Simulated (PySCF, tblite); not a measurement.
# C₃H₈F₂Ge: geometry, infrared bands and NMR shifts

Aim: predict the infrared bands and NMR shifts of C₃H₈F₂Ge (`C[CH](C)[GeH]([F])[F]`).

Programs: tblite 0.8.0 and PySCF 2.14.0, with density-fitted response routines of our own. Each step states its level of theory. These are calculated values for one molecule in the gas phase, unless marked as measured. Atoms are numbered from 0 throughout.

**1. The molecule as given**

14 atoms, charge 0, multiplicity 1; geometry from: force field or distance geometry start.

Bonds of the start (Å): C0–C1 1.55, C1–C2 1.52, C1–Ge3 1.95, Ge3–F4 1.77, Ge3–F5 1.76, C0–H6 1.10, C0–H7 1.12, C0–H8 1.11, C1–H9 1.10, C2–H10 1.12, C2–H11 1.11, C2–H12 1.10, Ge3–H13 1.54.

**2. Optimising the geometry with GFN2-xTB**

What the job is given:

```
{"job": {"kind": "relax", "xc": "GFN2-xTB", "basis": "xTB"}, "charge": 0, "multiplicity": 1}
C      1.389600    -0.456500     0.449100
C      0.230100     0.030400    -0.449800
C     -0.009700     1.517100    -0.246400
Ge    -1.391500    -0.974600    -0.045500
F     -1.837900    -0.735800     1.650700
F     -1.112600    -2.692200    -0.324400
H      1.564400    -1.533300     0.279200
H      1.144900    -0.286200     1.526500
H      2.318200     0.094800     0.204700
H      0.498300    -0.161900    -1.498000
H     -0.844800     1.851700    -0.919100
H     -0.303000     1.736200     0.804700
H      0.888500     2.100800    -0.497400
H     -2.535200    -0.491000    -0.956600
```

On the command line:

```console
$ OMP_NUM_THREADS=1 python probes_run.py task.json out
```

One launch serves the whole session: the jobs run in the order shown.

The log of the run:

```text
step      E/eV     max force
  0    -597.94903    1.447
  1    -598.02160    0.635
  2    -598.05795    0.516
  3    -598.07316    0.490
  4    -598.10759    0.379
  5    -598.13192    0.447
  6    -598.15656    0.435
  7    -598.17074    0.308
  8    -598.17858    0.215
  9    -598.18257    0.156
 10    -598.18588    0.124
 11    -598.18815    0.117
 12    -598.18961    0.107
 13    -598.19068    0.068
 14    -598.19165    0.082
 15    -598.19256    0.078
 16    -598.19339    0.087
 17    -598.19415    0.078
 18    -598.19497    0.115
 19    -598.19592    0.111
 20    -598.19688    0.119
 21    -598.19765    0.092
 22    -598.19826    0.093
 23    -598.19889    0.116
 24    -598.19960    0.094
 25    -598.20028    0.098
 26    -598.20085    0.062
 27    -598.20136    0.082
 28    -598.20185    0.083
 29    -598.20226    0.056
 30    -598.20256    0.043
 31    -598.20281    0.057
 32    -598.20310    0.060
 33    -598.20344    0.058
 34    -598.20375    0.050
 35    -598.20400    0.037
 36    -598.20421    0.044
 37    -598.20441    0.040
 38    -598.20456    0.035
 39    -598.20467    0.028
 40    -598.20475    0.030
 41    -598.20484    0.034
 42    -598.20493    0.028
 43    -598.20498    0.016
 44    -598.20500    0.010
```

Along the way: (not every step is listed)

```
step  energy from step 0 (eV)  largest force (eV/Å)
   0                   0.0000                1.4472
   1                  -0.0726                0.6347
   2                  -0.1089                0.5156
   3                  -0.1241                0.4897
   4                  -0.1586                0.3789
   5                  -0.1829                0.4466
   6                  -0.2075                0.4348
   7                  -0.2217                0.3082
   8                  -0.2296                0.2146
  11                  -0.2391                0.1173
  14                  -0.2426                0.0816
  17                  -0.2451                0.0779
  20                  -0.2478                0.1192
  23                  -0.2499                0.1162
  26                  -0.2518                0.0624
  29                  -0.2532                0.0558
  32                  -0.2541                0.0602
  35                  -0.2550                0.0368
  38                  -0.2555                0.0351
  39                  -0.2556                0.0281
  40                  -0.2557                0.0298
  41                  -0.2558                0.0340
  42                  -0.2559                0.0282
  43                  -0.2559                0.0160
  44                  -0.2560                0.0099
```

Close pairs (by a distance rule), those that changed most:

```
   bond  before (Å)  after (Å)  change (Å)
 C1–Ge3       1.950      2.027      +0.077
 C2–H10       1.123      1.089      -0.034
  C0–H7       1.118      1.089      -0.029
 C2–H11       1.113      1.089      -0.025
  C0–C1       1.546      1.522      -0.024
Ge3–H13       1.540      1.517      -0.023
  C0–H8       1.107      1.089      -0.018
 Ge3–F4       1.770      1.752      -0.018
```

The next job starts from the end point, and lists it.

**3. Vibrational analysis with GFN2-xTB**

What the job is given:

```
{"job": {"kind": "ir", "xc": "GFN2-xTB", "basis": "xTB"}, "charge": 0, "multiplicity": 1}
C      1.363590    -0.450191     0.450734
C      0.281042     0.090950    -0.472197
C      0.051298     1.581140    -0.265837
Ge    -1.429013    -0.943834    -0.136812
F     -1.819191    -0.837495     1.567784
F     -1.112721    -2.662149    -0.278631
H      1.511612    -1.516861     0.286068
H      1.082402    -0.298880     1.492117
H      2.306192     0.063759     0.269337
H      0.558984    -0.096526    -1.512123
H     -0.731696     1.955081    -0.923971
H     -0.239858     1.780135     0.763981
H      0.968901     2.128580    -0.476139
H     -2.792220    -0.794183    -0.786477
```

The log of the run:

```text
mode    cm-1     km/mol
  1      28.8      1.49
  2      92.6      0.98
  3     114.2     16.01
  4     173.6     15.41
  5     216.5      0.14
  6     238.7      0.75
  7     252.5      3.39
  8     281.6     20.40
  9     399.6      6.60
 10     439.1     97.46
 11     465.5    147.45
 12     506.5     49.39
 13     569.2     54.13
 14     596.4    132.38
 15     917.4      0.82
 16     941.6      5.10
 17     983.6      0.96
 18    1029.6     12.43
 19    1134.9      0.18
 20    1159.6     13.52
 21    1223.9     21.28
 22    1289.6      0.24
 23    1405.2      8.62
 24    1417.1      2.84
 25    1476.7      2.22
 26    1482.6      3.27
 27    1489.6      6.73
 28    1493.6      5.34
 29    1818.6    468.82
 30    2936.1     28.81
 31    3011.5     11.74
 32    3014.4     21.34
 33    3014.8     17.97
 34    3018.1     47.37
 35    3020.4     26.46
 36    3025.9     21.85
```

The strongest bands and the atoms that carry them (share of the mass-weighted mode):

```
cm⁻¹  km/mol                       atoms
 439    97.5   F4 34 %, C1 22 %, F5 21 %
 466   147.4  F5 45 %, F4 31 %, Ge3 24 %
 506    49.4  C1 36 %, Ge3 16 %, F4 14 %
 569    54.1                    H13 94 %
 596   132.4                    H13 83 %
1819   468.8                    H13 98 %
2936    28.8                     H9 92 %
3018    47.4          H12 65 %, H11 11 %
```

**4. Shielding tensors: PBE0/pcSseg-1**

Settings changed since step 3:

```diff
@@ -1,2 +1,2 @@
-{"job": {"kind": "ir", "xc": "GFN2-xTB", "basis": "xTB"}, "charge": 0, "multiplicity": 1}
+{"job": {"kind": "nmr", "xc": "PBE0", "basis": "pcSseg-1"}, "charge": 0, "multiplicity": 1}
 C      1.363590    -0.450191     0.450734
```

With the program's defaults for keys left out, this is: GIAO PBE0/pcSseg-1 NMR shielding, non-relativistic, gas phase.

The log of the run:

```text
coarse grid: 53336 points
cycle   1  E = -2394.8773090870  dE = -3.725e-01  |g| = 1.225e+00  |ddm| = 3.266e+00
cycle   2  E = -2394.6007012551  dE =  2.766e-01  |g| = 1.823e+00  |ddm| = 1.747e+00
cycle   3  E = -2395.0498780123  dE = -4.492e-01  |g| = 2.008e-01  |ddm| = 1.173e+00
cycle   4  E = -2395.0551742871  dE = -5.296e-03  |g| = 7.340e-02  |ddm| = 1.526e-01
cycle   5  E = -2395.0559646400  dE = -7.904e-04  |g| = 1.315e-02  |ddm| = 5.701e-02
cycle   6  E = -2395.0560067617  dE = -4.212e-05  |g| = 3.580e-03  |ddm| = 1.440e-02
cycle   7  E = -2395.0560095620  dE = -2.800e-06  |g| = 5.543e-04  |ddm| = 3.128e-03
final grid: 112848 points
cycle   8  E = -2395.0559020476  dE = -6.515e-08  |g| = 5.100e-04  |ddm| = 1.770e-03
cycle   9  E = -2395.0559020456  dE =  2.002e-09  |g| = 5.405e-04  |ddm| = 9.311e-04
cycle  10  E = -2395.0559021059  dE = -6.033e-08  |g| = 6.025e-05  |ddm| = 4.350e-04
cycle  11  E = -2395.0559021066  dE = -6.812e-10  |g| = 1.761e-05  |ddm| = 5.792e-05
converged SCF energy = -2395.0559021066

GIAO shielding tensors (ppm)
atom      isotropic    diamagn.    paramagn.     s11        s22        s33       span
  0 C      168.828     248.062     -79.234    156.263    162.819    187.403     31.140
  1 C      151.026     251.327    -100.300    136.473    146.718    169.888     33.414
  2 C      168.664     247.458     -78.794    156.344    161.776    187.873     31.529
  3 Ge    1285.555    2754.500   -1468.945   1191.579   1235.347   1429.739    238.159
  4 F      354.678     477.261    -122.584    258.034    379.703    426.296    168.262
  5 F      339.718     476.440    -136.721    240.586    373.940    404.628    164.042
  6 H       29.813      30.146      -0.333     24.200     28.840     36.399     12.199
  7 H       30.172      30.807      -0.635     25.767     29.383     35.366      9.600
  8 H       30.466      29.959       0.507     26.010     27.697     37.692     11.682
  9 H       29.740      31.972      -2.232     26.739     27.571     34.909      8.170
 10 H       30.264      29.830       0.434     25.191     28.253     37.349     12.158
 11 H       30.332      30.484      -0.151     26.001     29.381     35.615      9.614
 12 H       30.370      29.619       0.752     26.006     27.595     37.510     11.504
 13 H       25.457      26.967      -1.510     19.047     19.593     37.731     18.684
```

It took 30 s on 1 thread of Arm Neoverse V1, shared host; peak memory 0.83 GiB.

The references, computed at this level on geometries of the same kind, shield at (ppm): ¹H TMS 31.72, ¹³C TMS 186.9, ¹⁹F CFCl3 170.9, ⁷³Ge GeMe4 1331. Their shielding less the atom's gives the shift. The references are single molecules in the gas phase, so shifts against H2O, NH3, PH3, H3PO4 or CFCl3 are not on the usual liquid scales and can be off by tens of ppm. Atoms listed in one row are averaged.

```
                    atoms                               environment  σ (ppm)  δ (ppm)
                       C1                       sp3 CH bonded to Ge    151.0     35.9
                   C0, C2                             methyl carbon    168.7     18.2
                      H13  hydrogen on a germanium bonded to C, 2 F    25.46     6.26
                       H9        hydrogen on an sp3 CH bonded to Ge    29.74     1.98
H6, H7, H8, H10, H11, H12               hydrogen on a methyl carbon    30.24     1.48
                      Ge3             germanium bonded to C, 2 F, H     1286       45
                   F4, F5                     fluorine bonded to Ge    347.2   -176.3
```

Charges from the same density, by scheme (e):

```
 atoms  Mulliken    IAO  Hirshfeld  ESP fit
C0, C2     -0.22  -0.42      -0.12    -0.46
    C1     -0.62  -0.32      -0.07     0.15
   Ge3      1.16   1.28       0.55     0.61
F4, F5     -0.50  -0.53      -0.26    -0.33
```

Mayer bond orders: C0–C1 1.01, C1–C2 1.00, C1–Ge3 0.88, Ge3–F4 0.79, Ge3–F5 0.80.

The fields below are evaluated on a grid from the run's orbitals.

Frontier orbitals at PBE0/pcSseg-1, with the share of their density that lies nearest to each atom:

```
orbital  energy (eV)                      lies on
   HOMO        -8.67  C1 27 %; Ge3 15 %; H13 13 %
   LUMO         0.27  H13 28 %; Ge3 23 %; C1 16 %
```

ELF in a plane through or near 9 of the atoms.

Values, 10 rows by 14 columns:
```
0.00 0.00 0.00 0.00 0.00 0.00 0.00 0.00 0.00 0.00 0.00 0.00 0.00 0.00
0.00 0.00 0.00 0.00 0.00 0.02 0.03 0.00 0.00 0.00 0.00 0.00 0.00 0.00
0.00 0.00 0.00 0.01 0.04 0.95 0.99 0.63 0.00 0.41 0.90 0.48 0.01 0.00
0.00 0.00 0.03 0.90 0.88 0.73 0.94 0.20 0.15 0.86 1.00 1.00 0.41 0.00
0.00 0.00 0.11 0.99 1.00 0.45 0.89 0.55 0.24 0.44 0.54 0.72 0.11 0.00
0.00 0.00 0.00 0.02 0.02 0.22 0.55 0.64 0.24 0.42 0.22 0.25 0.01 0.00
0.00 0.00 0.00 0.59 0.99 0.93 0.25 0.50 0.03 0.44 0.84 0.72 0.13 0.00
0.00 0.00 0.00 0.32 0.97 0.58 0.94 1.00 0.22 0.07 0.33 0.15 0.00 0.00
0.00 0.00 0.00 0.00 0.01 0.02 0.36 0.74 0.02 0.00 0.00 0.00 0.00 0.00
0.00 0.00 0.00 0.00 0.00 0.00 0.00 0.00 0.00 0.00 0.00 0.00 0.00 0.00
```
The map spans 10.4 Å across and 9.5 Å up, centred on the molecule. Atoms in the plane (x, y in Å): C0 (-0.7, -1.3), C1 (-0.3, 0.0), C2 (-1.1, 1.2), Ge3 (1.7, 0.3), H6 (-0.1, -2.1), H8 (-1.7, -1.5), H10 (-0.8, 2.1), H12 (-2.2, 1.0), H13 (2.6, 1.5).

On the surface of density 0.002 e/bohr³ the electrostatic potential runs from -1.45 V near F5 to 1.88 V near Ge3.

**5. Outcome**

| quantity | value |
| --- | --- |
| strongest single infrared mode (GFN2-xTB) | 1819 cm⁻¹, 469 km/mol |
| zero-point energy (GFN2-xTB) | 63.9 kcal/mol |
| ¹³C shifts against TMS (PBE0/pcSseg-1, means over atoms taken as alike) | 35.9, 18.2 ppm |
| ¹H shifts against TMS (PBE0/pcSseg-1, means over atoms taken as alike) | 6.26, 1.98, 1.48 ppm |
| ⁷³Ge shifts against GeMe4 (PBE0/pcSseg-1) | 45 ppm |
| ¹⁹F shifts against CFCl3 (PBE0/pcSseg-1, means over atoms taken as alike) | -176.3 ppm |
| surface potential, least and greatest | -1.45 V and 1.88 V |

Relaxing lowered the energy by 0.256 eV in 44 steps; the close pair that moved most is C1–Ge3, from 1.950 to 2.027 Å. No mode is imaginary among the 36: a minimum at this level. The strongest single mode, at 1819 cm⁻¹, moves mainly H13. Unscaled tight-binding wavenumbers are off by several per cent, some by more. Its intensities can rank the bands wrongly. At PBE0/pcSseg-1: Shielding is most anisotropic at Ge3 (span 238 ppm, paramagnetic term -1469 ppm). Spin-orbit coupling is left out, which matters for shieldings and couplings at and beside the heavy atoms.
